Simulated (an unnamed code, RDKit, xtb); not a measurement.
**Isomers of C2H7NO2Si, a sample narrowed down**

Which of a sample of isomers of C2H7NO2Si is the most stable in the gas at 298.15 K, and what are its properties? The sample is small against all isomers, and the most stable one of this formula need not be in it.

The funnel: GFN2-xTB relaxations, single points with a density functional, relaxations at r2SCAN-D4/def2-SVP, harmonic vibrations (at GFN2-xTB), and a last energy at a higher level. All values are calculated.

## Step 1: Possible bonding patterns

Isomers were taken from a list of plausible structures; this is a sample, not all of them. That gives 8 candidates.

Candidates are built by distance geometry, with a force field where one applies, in up to four conformers (letters a to d).

## Step 2: Cheap relaxation of all starts

All 25 starts are relaxed the same way. One of them, c774b (taken from a list of plausible isomers, embedded by distance geometry and MMFF94), in full:

The input, start.xyz:

```xyz
13
c774b
C     -0.068250    -0.940964    -2.570902
C     -1.285168    -0.117206    -0.649348
N     -0.111544    -0.259514    -1.334297
O     -1.420681     0.413271     0.441936
O      1.107456     1.535977     0.310716
Si     1.386783     0.168319    -0.575827
H     -1.031369    -1.074872    -3.045405
H      0.417448    -1.951695    -2.489892
H      0.536975    -0.393857    -3.359134
H     -2.126577    -0.492274    -1.183019
H      1.876311    -0.910076     0.261438
H      2.410320     0.417762    -1.665701
H      0.285790     1.532246     0.752410
```

Command:

```sh
$ xtb start.xyz --gfn 2 --opt
```

Log, shortened:

```text
* xtb version 6.7.1
[...]
          :  # basis functions                  37          :
[...]
          :  # electrons                        36          :
[...]
          :  Hamiltonian                  GFN2-xTB          :
[...]
          :  net charge                          0          :
          :  unpaired electrons                  0          :
[...]
   *** convergence criteria satisfied after 13 iterations ***
[...]
   *** GEOMETRY OPTIMIZATION CONVERGED AFTER 22 ITERATIONS ***
[...]
   *** convergence criteria satisfied after 3 iterations ***
[...]
         ::                     SUMMARY                     ::
         :::::::::::::::::::::::::::::::::::::::::::::::::::::
         :: total energy             -20.724673835917 Eh    ::
         :: gradient norm              0.000330203891 Eh/a0 ::
         :: HOMO-LUMO gap              4.801338058498 eV    ::
         ::.................................................::
         :: SCC energy               -20.922380176698 Eh    ::
         :: -> isotropic ES            0.071462499539 Eh    ::
         :: -> anisotropic ES          0.000060773722 Eh    ::
         :: -> anisotropic XC         -0.000293782405 Eh    ::
         :: -> dispersion             -0.008446053671 Eh    ::
         :: repulsion energy           0.197706340780 Eh    ::
         :: add. restraining           0.000000000000 Eh    ::
         :: total charge               0.000000000000 e     ::
         :::::::::::::::::::::::::::::::::::::::::::::::::::::
[...]
        18        2.0000           -0.4037510             -10.9866 (HOMO)
        19                         -0.2273051              -6.1853 (LUMO)
[...]
     #   Z          covCN         q      C6AA      α(0)
     1   6 C        3.736    -0.039    21.358     6.595
     2   6 C        2.757     0.255    22.704     7.803
     3   7 N        2.637    -0.243    26.347     7.623
     4   8 O        0.857    -0.447    22.633     6.378
     5   8 O        1.573    -0.455    21.995     6.328
     6  14 Si       3.529     0.561    98.069    19.107
     7   1 H        0.925     0.047     2.351     2.398
     8   1 H        0.925     0.046     2.365     2.405
     9   1 H        0.924     0.046     2.368     2.407
    10   1 H        0.922    -0.005     3.156     2.778
    11   1 H        0.919    -0.066     4.508     3.321
    12   1 H        0.919    -0.066     4.506     3.320
    13   1 H        0.816     0.364     0.554     1.169
[...]
     #   Z sym  total        # sym  WBO       # sym  WBO       # sym  WBO
 ---------------------------------------------------------------------------
     1   6 C    3.976 --     3 N    1.029     8 H    0.984     9 H    0.983
                             7 H    0.977
     2   6 C    3.953 --     4 O    1.666     3 N    1.343    10 H    0.921
     3   7 N    3.466 --     2 C    1.343     1 C    1.029     6 Si   0.792
                             4 O    0.195
     4   8 O    2.024 --     2 C    1.666     3 N    0.195
     5   8 O    2.241 --     6 Si   1.320    13 H    0.791
     6  14 Si   3.893 --     5 O    1.320    12 H    0.881    11 H    0.881
                             3 N    0.792
     7   1 H    0.998 --     1 C    0.977
     8   1 H    0.998 --     1 C    0.984
     9   1 H    0.998 --     1 C    0.983
    10   1 H    1.000 --     2 C    0.921
[...]
molecular dipole:
                 x           y           z       tot (Debye)
 q only:        0.813      -0.653      -0.872
   full:        0.350      -0.895      -1.226       3.959
molecular quadrupole (traceless):
[...]
          | TOTAL ENERGY              -20.724673835917 Eh   |
          | GRADIENT NORM               0.000330203891 Eh/α |
          | HOMO-LUMO GAP               4.801338058498 eV   |
           -------------------------------------------------
[...]
```

## Step 3: What the search left

25 of the 25 relaxations converged; 2 ended on a minimum already found. 23 distinct structures remain, the lowest 22 here:

```tsv
label	start	SMILES after	spin	energy (kcal/mol)
c249a	drawn	N[SiH]1OCCO1	singlet	0.0
c774b	drawn	CN(C=O)[SiH2]O	singlet	10.6
c774c	drawn	CN(C=O)[SiH2]O	singlet	13.4
c047c	drawn	CC(=O)O[SiH2]N	singlet	13.8
c047a	drawn	CC(=O)O[SiH2]N	singlet	14.0
c774a	drawn	CN(C=O)[SiH2]O	singlet	14.4
c047b	drawn	CC(=O)O[SiH2]N	singlet	15.8
c084a	drawn	CO[SiH2]NC=O	singlet	18.7
c084b	drawn	CO[SiH2]NC=O	singlet	20.9
c648a	drawn	C[Si@H](N)OC=O	singlet	28.9
c648c	drawn	C[Si@H](N)OC=O	singlet	29.7
c648d	drawn	C[Si@H](N)OC=O	singlet	30.7
c220b	drawn	CN[Si@H](O)C=O	singlet	54.8
c220c	drawn	CN[Si@H](O)C=O	singlet	54.9
c220a	drawn	CN[Si@H](O)C=O	singlet	56.1
c148b	drawn	N[SiH2]COC=O	singlet	58.4
c258b	drawn	COC(=O)[SiH2]N	singlet	60.2
c258d	drawn	COC(=O)[SiH2]N	singlet	60.7
c148c	drawn	N[SiH2]COC=O	singlet	60.9
c148a	drawn	N[SiH2]COC=O	singlet	60.9
c258a	drawn	COC(=O)[SiH2]N	singlet	62.3
c148d	drawn	N[SiH2]COC=O	singlet	62.4
```

## Step 4: Single points on the low minima

A choice of the minima (the low ones first, few conformers of a pattern, up to a cap) and the lowest that fell apart get a single point at r2SCAN-D4/def2-SVP on the tight-binding geometry, and one at HF/STO-3G for comparison. The lowest singlets are also tried as triplets at the same geometry (label ending in t). Within 30 kcal/mol but not screened, among others: c774a, c047b. The first, c249a:

The input, input.yaml:

```yaml
crystal:
  periodic: [false, false, false]
  atoms:
    - {symbol: C, position_ang: [-0.673041, -1.569535, -2.426922]}
    - {symbol: C, position_ang: [0.652504, -0.792984, -2.230361]}
    - {symbol: "N", position_ang: [-1.749272, 0.537473, 0.544724]}
    - {symbol: O, position_ang: [-1.387881, -1.534967, -1.230207]}
    - {symbol: O, position_ang: [0.551240, -0.052486, -1.053149]}
    - {symbol: Si, position_ang: [-0.658005, -0.616479, -0.085935]}
    - {symbol: H, position_ang: [-1.521281, 0.985283, 1.412447]}
    - {symbol: H, position_ang: [-2.233208, 1.170715, -0.070415]}
    - {symbol: H, position_ang: [-0.134815, -1.424904, 1.000096]}
    - {symbol: H, position_ang: [-1.283847, -1.108456, -3.210459]}
    - {symbol: H, position_ang: [-0.478119, -2.610698, -2.699151]}
    - {symbol: H, position_ang: [0.845579, -0.109507, -3.061186]}
    - {symbol: H, position_ang: [1.491646, -1.491548, -2.142637]}
basis:
  gaussian:
    orbitals: def2-SVP
hamiltonian:
  xc: r2scan
  dispersion: d4
scf:
  lower_state_search: off
```

Command:

```sh
$ dft run input.yaml --threads 2 --pin off --max-ram 4350MiB --events-out events.jsonl --progress --plain --runs-dir runs
```

Log, shortened:

```text
Warning: RAYON_NUM_THREADS=2 ignored (pool sized by the plan → 2); use --threads N
Functional definition: r2SCAN
  name "r2SCAN"
[...]
1376 factors; their error is unknown
[...]
mean field -15638.90254935 eV, -574.7190682597 hartree, gradient 2.5e-6 eV, S^2 0.000000; 0 other end points of the search recorded, 0 dependent functions left out
reference -15638.90256024 eV, -574.7190686600 hartree; 28, 28 occupied and 95, 95 virtual orbitals, 1376 factors
Total energy: -15638.97538293 eV, -574.7217448443 hartree
Checks for a lower state left out: stability, starts, cluster_reference, orbital_swaps, neighbouring_geometries, increment
```

It took 3.9 s on 2 threads of Intel Xeon at 2.70GHz, shared host; peak memory 0.16 GiB.

Relative energies in kcal/mol, each column from its lowest structure that stays in one piece:

```tsv
label	SMILES	spin	GFN2-xTB	HF/STO-3G	r2SCAN-D4/def2-SVP
c249a	N[SiH]1OCCO1	singlet	0.0	0.0	0.0
c648a	C[Si@H](N)OC=O	singlet	28.9	24.1	1.3
c648c	C[Si@H](N)OC=O	singlet	29.7	24.3	2.3
c047c	CC(=O)O[SiH2]N	singlet	13.8	28.7	5.1
c047a	CC(=O)O[SiH2]N	singlet	14.0	28.2	6.2
c774b	CN(C=O)[SiH2]O	singlet	10.6	43.8	12.4
c774c	CN(C=O)[SiH2]O	singlet	13.4	48.5	15.9
c084b	CO[SiH2]NC=O	singlet	20.9	44.5	19.8
c084a	CO[SiH2]NC=O	singlet	18.7	42.9	20.9
c648at	C[Si@H](N)OC=O	triplet	–	–	121.4
c249at	N[SiH]1OCCO1	triplet	–	–	158.5
```

Measured from c249a, GFN2-xTB misplaces c648a by 28 kcal/mol against r2SCAN-D4/def2-SVP, so minima dropped on its energies alone could hide the lowest isomer.

## Step 5: Third filter: density-functional geometries

5 candidates are relaxed at r2SCAN-D4/def2-SVP (chosen among the lowest in one piece, one conformer a pattern). The first, c249a:

Changes to input.yaml since step 4:

```diff
@@ -17,8 +17,5 @@
 basis:
-  gaussian:
-    orbitals: def2-SVP
-hamiltonian:
-  xc: r2scan
-  dispersion: d4
-scf:
-  lower_state_search: off
+  gaussian: {orbitals: def2-SVP}
+scf: {lower_state_search: "off"}
+hamiltonian: {xc: r2scan, dispersion: d4}
+relax: {f_tol: 0.006}
```

Command:

```sh
$ dft run input.yaml --threads 2 --pin off --max-ram 4350MiB --events-out events.jsonl --progress --plain --runs-dir runs
```

Log, shortened:

```text
Warning: RAYON_NUM_THREADS=2 ignored (pool sized by the plan → 2); use --threads N
[...]
Functional definition: r2SCAN
  name "r2SCAN"
[...]
1376 factors; their error is unknown
[...]
mean field -15638.90254848 eV, -574.7190682277 hartree, gradient 7.3e-6 eV, S^2 0.000000; 0 other end points of the search recorded, 0 dependent functions left out
[...]
reference -15638.90255937 eV, -574.7190686280 hartree; 28, 28 occupied and 95, 95 virtual orbitals, 1376 factors
relax step   1: F+E_penalty+E_count = -15638.97537116 eV  Δ(F+E_penalty+E_count) = +0.000e0 eV  max|allowed force component| = 8.441e-1 eV/Å  Δτ_max = 0.0000 Å  (18 SCF iters, accepted)
[...]
relax step   5: F+E_penalty+E_count = -15639.12251971 eV  Δ(F+E_penalty+E_count) = +4.863e-3 eV  max|allowed force component| = 5.913e-1 eV/Å  Δτ_max = 0.1208 Å  (18 SCF iters, rejected (line search))
[...]
Atom 4 at     0.523787     0.042710    -1.159086 Å, force     0.001824     0.000453    -0.002351 eV/Å
Atom 5 at    -0.590343    -0.582112    -0.066280 Å, force    -0.001291    -0.000116     0.001145 eV/Å
Atom 6 at    -1.968060     0.668903     1.444967 Å, force    -0.002311     0.000355     0.005569 eV/Å
Atom 7 at    -2.078386     1.322578    -0.107287 Å, force    -0.001083     0.002047    -0.003237 eV/Å
Atom 8 at    -0.045609    -1.250361     1.139262 Å, force     0.000100    -0.000412    -0.000913 eV/Å
Atom 9 at    -1.391378    -0.955025    -3.023426 Å, force    -0.001430     0.000296     0.000532 eV/Å
Atom 10 at    -0.570999    -2.540583    -2.922950 Å, force    -0.000181    -0.000576    -0.000144 eV/Å
Atom 11 at     0.919793    -0.255521    -3.169115 Å, force     0.000250     0.000554    -0.000099 eV/Å
Atom 12 at     1.474299    -1.561809    -2.079893 Å, force     0.001363     0.000471     0.000322 eV/Å
Dipole moment:    -0.174870     0.146943    -0.091740 e Å
Checks for a lower state left out: stability, starts, cluster_reference, orbital_swaps, neighbouring_geometries, increment
```

Run time: 74 s. Hardware: 2 threads of Intel Xeon at 2.70GHz, shared host; peak memory 0.18 GiB.

Energy change by step (eV): 0.0000, -0.0928, -0.1218, -0.1520, -0.1471, -0.1615, -0.1663, -0.1684, -0.1586, -0.1700, -0.1696, -0.1696, -0.1704, -0.1706, -0.1708, -0.1708, -0.1708.

After the run. Bond lengths: C1–C2 1.538 Å, C1–O4 1.421 Å, C2–O5 1.422 Å, N3–Si6 1.699 Å, O4–Si6 1.686 Å, O5–Si6 1.681 Å, N3–H7 1.013 Å, N3–H8 1.014 Å, Si6–H9 1.482 Å, C1–H10 1.109 Å, C1–H11 1.103 Å, C2–H12 1.103 Å, C2–H13 1.108 Å. Some angles: C1–C2–O5 106.7°, C2–C1–O4 106.8°, C1–O4–Si6 110.3°, C2–O5–Si6 109.9°, N3–Si6–O4 119.2°, N3–Si6–O5 110.3°, O4–Si6–O5 95.5°, C1–C2–H12 112.0°, C1–C2–H13 110.5°, O5–C2–H12 109.5°.

## Step 6: The relaxed candidates

```tsv
label	spin	r2SCAN-D4/def2-SVP (kcal/mol)	r2SCAN-D4/def2-SVP, relaxed (kcal/mol)	time
c249a	singlet	0.0	0.0	74 s
c648a	singlet	1.3	0.5	84 s
c047c	singlet	5.1	2.8	84 s
c774b	singlet	12.4	13.4	37 s
c084b	singlet	19.8	19.9	3.2 min
```

c249a: Bond lengths: C1–C2 1.538 Å, C1–O4 1.421 Å, C2–O5 1.422 Å, N3–Si6 1.699 Å, O4–Si6 1.686 Å, O5–Si6 1.681 Å, N3–H7 1.013 Å, N3–H8 1.014 Å, Si6–H9 1.482 Å, C1–H10 1.109 Å, C1–H11 1.103 Å, C2–H12 1.103 Å, C2–H13 1.108 Å. Some angles: C1–C2–O5 106.7°, C2–C1–O4 106.8°, C1–O4–Si6 110.3°, C2–O5–Si6 109.9°, N3–Si6–O4 119.2°, N3–Si6–O5 110.3°, O4–Si6–O5 95.5°, C1–C2–H12 112.0°, C1–C2–H13 110.5°, O5–C2–H12 109.5°.

c648a: Bond lengths: C2–O4 1.331 Å, C2–O5 1.207 Å, C1–Si6 1.857 Å, N3–Si6 1.713 Å, O4–Si6 1.745 Å, C1–H7 1.100 Å, C1–H8 1.103 Å, C1–H9 1.101 Å, Si6–H10 1.485 Å, N3–H11 1.015 Å, N3–H12 1.015 Å, C2–H13 1.114 Å. Some angles: C2–O4–Si6 120.5°, O4–C2–O5 125.1°, C1–Si6–N3 110.4°, C1–Si6–O4 107.7°, N3–Si6–O4 108.6°, O4–C2–H13 111.0°, O5–C2–H13 123.9°, C1–Si6–H10 115.9°, N3–Si6–H10 108.0°, O4–Si6–H10 106.0°.

c047c: Bond lengths: C1–C2 1.501 Å, C2–O4 1.215 Å, C2–O5 1.343 Å, N3–Si6 1.709 Å, O5–Si6 1.737 Å, C1–H7 1.100 Å, C1–H8 1.101 Å, C1–H9 1.096 Å, Si6–H10 1.484 Å, Si6–H11 1.483 Å, N3–H12 1.016 Å, N3–H13 1.014 Å. Some angles: C1–C2–O4 125.1°, C1–C2–O5 112.9°, O4–C2–O5 121.9°, C2–O5–Si6 115.8°, N3–Si6–O5 115.8°, C2–C1–H7 109.7°, C2–C1–H8 109.4°, C2–C1–H9 110.2°, N3–Si6–H10 108.1°, N3–Si6–H11 111.9°.

c774b: Bond lengths: C1–N3 1.456 Å, C2–N3 1.363 Å, C2–O4 1.225 Å, N3–Si6 1.801 Å, O5–Si6 1.639 Å, C1–H7 1.101 Å, C1–H8 1.103 Å, C1–H9 1.103 Å, C2–H10 1.119 Å, Si6–H11 1.493 Å, Si6–H12 1.492 Å, O5–H13 0.988 Å. Some angles: C1–N3–C2 119.5°, C1–N3–Si6 118.5°, C2–N3–Si6 121.9°, N3–C2–O4 125.8°, N3–Si6–O5 107.9°, N3–C1–H7 109.9°, N3–C1–H8 111.3°, N3–C1–H9 111.3°, N3–C2–H10 113.1°, O4–C2–H10 121.1°.

(Continued in part 2 of 2.)
